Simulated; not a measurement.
# CuSn3: the cost of one run

Computed with an electronic-structure code (DFT PBEsol, scalar-relativistic, plane waves, PAW, unless a step's input says otherwise).

1 further run of the same task is left out (it didn't finish).

## (1) The starting structure

The structure is tetragonal, space group I4/mmm (No. 139). The conventional cell has a = 4.809 Å, b = 4.809 Å, c = 9.211 Å, α = 90.00°, β = 90.00°, γ = 90.00°. Cu (site symmetry 4/mmm) is surrounded by 12 Pb at 3.33 to 3.40 Å. Around Pb (site symmetry -4m2) lie 8 Pb at 3.33 to 3.40 Å and 4 Cu at 3.33 Å. Pb (site symmetry 4/mmm) is surrounded by 8 Pb at 3.33 Å and 4 Cu at 3.40 Å.

As a file:

```
CELL_PARAMETERS angstrom
-2.40453 2.40453 4.60555
2.40453 -2.40453 4.60555
2.40453 2.40453 -4.60555
ATOMIC_POSITIONS crystal
Cu 0.00000 0.00000 0.00000
Pb 0.75000 0.25000 0.50000
Pb 0.25000 0.75000 0.50000
Pb 0.50000 0.50000 0.00000
```

The structure comes from the Materials Project (structure only).

## (2) One element swapped, cell strained: Pb → Sn, first probe

The change: Sn takes all sites of Pb, and lengths are scaled by 0.978 as a first guess of the size; strain xx, yy, zz, yz, xz, xy = +2.3, +2.3, -3.7, +0.0, +0.0, +0.0 %.

Input file input.yaml:

```yaml
crystal:
  lattice:
    - [-2.4046614398, 2.4046614398, 4.3355780446]
    - [2.4046614398, -2.4046614398, 4.3355780446]
    - [2.4046614398, 2.4046614398, -4.3355780446]
  atoms:
    - { symbol: Cu, position: [0.0, 0.0, 0.0] }
    - { symbol: Sn, position: [0.75, 0.25, 0.5] }
    - { symbol: Sn, position: [0.25, 0.75, 0.5] }
    - { symbol: Sn, position: [0.5, 0.5, 0.0] }
basis:
  ecutwfc: 420
kpoints:
  mp_grid: { grid: [6, 6, 6] }
hamiltonian:
  xc: pbesol
scf:
  occupations: { method: gaussian, width: 0.1 }
output:
  forces: true
  stress: true
  eigenvalues: true
```

Launch:

```
dft run input.yaml --threads 1 --pin off --max-ram 1331MiB --backend cpu --events-out ev --progress --plain --runs-dir out
```

Q: Estimate wall time and peak memory on 1 thread of an x86-64 CPU, shared host.

About 2.3 s, with a peak of 0.48 GiB.
